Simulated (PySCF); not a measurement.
# CH8BN2P: the cost of one run

Computed with PySCF 2.14.0. Level: levels as typed in each script, gas phase, geometry from GFN2-xTB.

## Step 1: The starting structure

13 atoms, charge 0, spin multiplicity 1.

Bond lengths: C1–N2 1.442 Å, C1–H6 1.094 Å, C1–H7 1.090 Å, C1–H8 1.096 Å, N2–B3 1.399 Å, N2–H9 1.010 Å, B3–N4 1.404 Å, B3–P5 1.935 Å, N4–H10 1.004 Å, N4–H11 1.005 Å, P5–H12 1.386 Å, P5–H13 1.386 Å. Angles: N2–C1–H6 111.0°, N2–C1–H7 109.0°, N2–C1–H8 111.3°, H6–C1–H7 108.4°, H6–C1–H8 108.4°, H7–C1–H8 108.7°, C1–N2–B3 127.7°, C1–N2–H9 112.7°, B3–N2–H9 119.6°, N2–B3–N4 120.0°, N2–B3–P5 120.5°, N4–B3–P5 119.4°, B3–N4–H10 123.4°, B3–N4–H11 123.5°, H10–N4–H11 113.0°, B3–P5–H12 96.0°, B3–P5–H13 96.0°, H12–P5–H13 92.3°.

Coordinates:

| atom | x (Å) | y (Å) | z (Å) |
| --- | --- | --- | --- |
| C1 | -2.0987 | 0.6038 | -0.0180 |
| N2 | -1.2260 | -0.5440 | 0.0254 |
| B3 | 0.1731 | -0.5572 | -0.0019 |
| N4 | 0.8646 | -1.7789 | 0.0061 |
| P5 | 1.1700 | 1.0977 | -0.1050 |
| H6 | -2.7924 | 0.5366 | -0.8617 |
| H7 | -1.4962 | 1.5042 | -0.1380 |
| H8 | -2.6840 | 0.6937 | 0.9038 |
| H9 | -1.7313 | -1.4165 | 0.0764 |
| H10 | 1.8646 | -1.8477 | -0.0488 |
| H11 | 0.4083 | -2.6747 | 0.0019 |
| H12 | 2.3542 | 0.5851 | 0.4007 |
| H13 | 0.7834 | 1.5768 | 1.1368 |

## Step 2: Density, bond paths and surface potential (PBE/6-31+g*)

input.py reads:

```python
import numpy as np
from pyscf import gto, scf, dft
from pyscf.scf import atom_ks, atom_hf
from scipy.linalg import block_diag

def solve(mol, dm0=None, hcore=None):
    mf = (dft.UKS if mol.spin else dft.RKS)(mol, xc='pbe')
    mf.grids.level = 3
    mf = mf.density_fit(auxbasis='def2-universal-jkfit')
    mf.conv_tol, mf.max_cycle = 1e-8, 80
    if hcore is not None:
        mf.get_hcore = lambda *args: hcore
    mf.kernel(dm0)
    if not mf.converged:
        mf = mf.newton().run(mf.mo_coeff, mf.mo_occ, max_cycle=30)
    assert mf.converged, 'SCF not converged'
    return mf

mol = gto.M(atom='''
C     -2.09869     0.60375    -0.01798
N     -1.22601    -0.54400     0.02542
B      0.17314    -0.55718    -0.00192
N      0.86458    -1.77885     0.00612
P      1.16999     1.09772    -0.10496
H     -2.79239     0.53664    -0.86169
H     -1.49622     1.50420    -0.13800
H     -2.68404     0.69369     0.90378
H     -1.73129    -1.41655     0.07637
H      1.86465    -1.84770    -0.04885
H      0.40826    -2.67467     0.00189
H      2.35417     0.58515     0.40069
H      0.78343     1.57682     1.13684
''', basis='6-31+g*', charge=0, spin=0, verbose=4)
mf = solve(mol)
mf.analyze()
# spherically averaged free atoms, for the promolecule
atm = atom_ks.get_atm_nrks(mol, xc='pbe')
pro = block_diag(*[(atm[a[0]][2] * atm[a[0]][3]) @ atm[a[0]][2].T for a in mol._atom])
np.savez('result.npz', e=mf.e_tot, c=mf.mo_coeff, occ=mf.mo_occ, eps=mf.mo_energy, pro=pro, dip=mf.dip_moment(verbose=0), s2=mf.spin_square()[0])
```

Run with:

```sh
> OMP_NUM_THREADS=1 python input.py
```

Q: Estimate wall time and peak memory on 1 thread of Arm Neoverse V1, shared host.

About 20 s, with a peak of 0.45 GiB.
